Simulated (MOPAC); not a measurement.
**C2H4BrF (SMILES CC(F)Br): PM6-D3**

Aim: the vertical ionisation energy of C2H4BrF at PM6-D3, from 2 runs. 

The calculation is run with MOPAC 23.2.5.

8 further runs of the same task are left out: 8 set aside as unsound or not needed.

## (1) The system as given

C2H4BrF has 8 atoms, charge 0, and is taken as a singlet. SMILES: `CC(F)Br`. The shape was relaxed beforehand at PM6-D3.

Bond lengths: C1–C2 1.507 Å, C2–F3 1.363 Å, C2–Br4 2.008 Å, C1–H5 1.100 Å, C1–H6 1.102 Å, C1–H7 1.102 Å, C2–H8 1.113 Å. Some angles: C1–C2–F3 109.7°, C1–C2–Br4 109.6°, F3–C2–Br4 109.6°, C1–C2–H8 114.8°, F3–C2–H8 107.2°, Br4–C2–H8 105.7°, C2–C1–H5 111.7°, C2–C1–H6 111.5°, C2–C1–H7 112.6°, H5–C1–H6 107.4°.

## (2) Vibrational wavenumbers at PM6-D3

File input.mop:

```
PM6-D3 FORCE THERMO(298,398,100) AUX(PRECISION=6) T=10M THREADS=1
frequencies of C2H4BrF
CC(F)Br
C      0.104960 +1     0.792236 +1     0.060679 +1
C     -0.104625 +1    -0.697814 +1     0.140956 +1
F      0.955110 +1    -1.278541 +1     0.771424 +1
Br    -0.282999 +1    -1.454437 +1    -1.709965 +1
H     -0.731284 +1     1.293931 +1    -0.449035 +1
H      0.197493 +1     1.241979 +1     1.062041 +1
H      1.019022 +1     1.062453 +1    -0.493145 +1
H     -1.023655 +1    -1.010557 +1     0.684794 +1
```

The run is started by

```sh
$ mopac input.mop
```

input.out, shortened:

```text
MOPAC v23.2.5
PM6-D3 CALCULATION RESULTS
[...]
           Empirical Formula: C2 H4 F Br  =     8 atoms
      MOLECULAR POINT GROUP   :   C1
[...]
 DIPOLE           X         Y         Z       TOTAL
 POINT-CHG.    -1.892    -0.542     2.053     2.845
 HYBRID         0.171     0.021    -0.450     0.482
 SUM           -1.721    -0.522     1.603     2.409
          GRADIENT NORM =   0.00792
[...]
          ZERO POINT ENERGY      33.056 KCAL/MOL
[...]
 FREQUENCY           189.21         C 1 -- H 7         +33.3% (282.1%)      0.1%
[...]
 FREQUENCY           281.90         C 1 -- C 2         +23.1% (214.8%)      0.0%
[...]
 FREQUENCY          2641.74         C 2 -- H 8         +92.4% ( 97.5%)    100.0%
[...]
 FREQUENCY          2679.88         C 1 -- H 6         +54.5% ( 76.0%)     98.4%
[...]
 FREQUENCY          2684.73         C 1 -- H 5         +62.1% ( 81.2%)     99.4%
[...]
 FREQUENCY          2781.61         C 1 -- H 5         +36.0% ( 57.7%)     95.7%
[...]
   TEMP. (K)   PARTITION FUNCTION   H.O.F.    ENTHALPY  HEAT CAPACITY ENTROPY
                                   KCAL/MOL   CAL/MOLE    CAL/K/MOL  CAL/K/MOL
 298.00  VIB.     0.3587D+01                  1280.8039     9.7729     6.8364
         ROT.     0.1175D+06                   888.2803     2.9808    26.1796
         INT.     0.4214D+06                  2169.0842    12.7537    33.0160
         TRA.     0.1383D+28                  1480.4672     4.9680    40.4272
         TOT.                      -59.371    3649.5514    17.7217    73.4432
 298.00  VIB.     0.3587D+01                  1280.8039     9.7729     6.8364
         ROT.     0.1175D+06                   888.2803     2.9808    26.1796
[...]
           FORCE CONSTANT IN CARTESIAN COORDINATES (Millidynes/A)
    ATOM   CHEMICAL       X               Y               Z
   NUMBER   SYMBOL  FORCE CONSTANT  FORCE CONSTANT  FORCE CONSTANT
      1       C        7.251096        6.445834        6.285392
      2       C        7.191412        7.058750        4.763394
      3       F        1.463702        6.069523        0.659267
      4      Br        0.661580        0.930819        1.949425
      5       H        1.253756        3.582225        0.516023
      6       H        1.218374        1.259295        2.811018
      7       H        1.296563        1.290269        2.770640
      8       H        1.297588        1.473980        2.571991
[...]
 * JOB ENDED NORMALLY *
[...]
```

It took 0.1 s on 1 thread of Intel Xeon 6975P-C (Granite Rapids), shared host.

## (3) The doublet cation: the energy at PM6-D3

File c2h4brf.mop:

```
PM6-D3 CHARGE=1 1SCF UHF DISP THREADS=1 AUX(PRECISION=6)
job C2H4BrF

C 0.104960 1 0.792236 1 0.060679 1
C -0.104625 1 -0.697814 1 0.140956 1
F 0.955110 1 -1.278541 1 0.771424 1
Br -0.282999 1 -1.454437 1 -1.709965 1
H -0.731284 1 1.293931 1 -0.449035 1
H 0.197493 1 1.241979 1 1.062041 1
H 1.019022 1 1.062453 1 -0.493145 1
H -1.023655 1 -1.010557 1 0.684794 1
```

The run is started by

```sh
$ mopac c2h4brf.mop
```

c2h4brf.out, shortened:

```text
MOPAC v23.2.5
PM6-D3 CALCULATION RESULTS
[...]
           Empirical Formula: C2 H4 F Br  =     8 atoms
      MOLECULAR POINT GROUP   :   C1
[...]
     SCF FIELD WAS ACHIEVED
[...]
                              SUM =        180.32036 KCAL/MOL = FINAL HEAT OF FORMATION
          TOTAL ENERGY            =       -988.45964 EV
          ELECTRONIC ENERGY       =      -2585.87333 EV
          CORE-CORE REPULSION     =       1597.41368 EV
          COSMO AREA              =        109.21 SQUARE ANGSTROMS
          COSMO VOLUME            =         96.05 CUBIC ANGSTROMS
          IONIZATION POTENTIAL    =         17.548177 EV
          ALPHA SOMO LUMO (EV)    =        -17.924 -6.955
          BETA  SOMO LUMO (EV)    =        -17.548 -9.948
          NO. OF ALPHA ELECTRONS  =         13
          NO. OF BETA  ELECTRONS  =         12
          MOLECULAR WEIGHT        =        126.9560         POINT GROUP:  C1
[...]
              NET ATOMIC CHARGES AND DIPOLE CONTRIBUTIONS
  ATOM NO.   TYPE          CHARGE      No. of ELECS.   s-Pop       p-Pop       d-Pop
    1          C          -0.551955        4.5520     1.09603     3.45593
    2          C           0.205094        3.7949     1.17370     2.62121
    3          F          -0.074632        7.0746     1.97476     5.09987
    4         Br           0.544712        6.4553     1.98626     4.46043     0.00860
    5          H           0.213629        0.7864     0.78637
    6          H           0.245794        0.7542     0.75421
    7          H           0.214558        0.7854     0.78544
    8          H           0.202802        0.7972     0.79720
 DIPOLE           X         Y         Z       TOTAL
 POINT-CHG.    -1.739     1.944     0.672     2.693
 HYBRID         0.161    -0.444    -0.594     0.759
 SUM           -1.578     1.500     0.078     2.179
[...]
                    (S**2)  =    0.756681
[...]
 * JOB ENDED NORMALLY *
[...]
```

It took 0.04 s on 1 thread of Intel Xeon 6975P-C (Granite Rapids), shared host.

## (4) Summary of results

Level: PM6-D3.

| quantity | value |
| --- | --- |
| run 2, PM6-D3: heat of formation | -59.4 kcal/mol |
| run 2, PM6-D3: lowest harmonic wavenumber | 189 cm⁻¹ |
| run 2, PM6-D3: highest harmonic wavenumber | 2782 cm⁻¹ |
| run 2, PM6-D3: zero-point energy | 138.3 kJ/mol |
| doublet cation: total energy | -36.32522 Eh |
| doublet cation: HOMO energy (over α and β) | -17.55 eV |
| doublet cation: LUMO energy (over α and β) | -9.95 eV |
| doublet cation: dispersion energy | -6.51 kJ/mol |
| doublet cation: heat of formation | 180.3 kcal/mol |
| doublet cation: ⟨S²⟩ | 0.757 |
| vertical ionisation energy (to the doublet cation) | 10.394 eV |

In words: Removing an electron at fixed nuclei costs 10.39 eV (1003 kJ/mol). All 18 modes (run 2, PM6-D3) are real, so the shape is a minimum at this level.
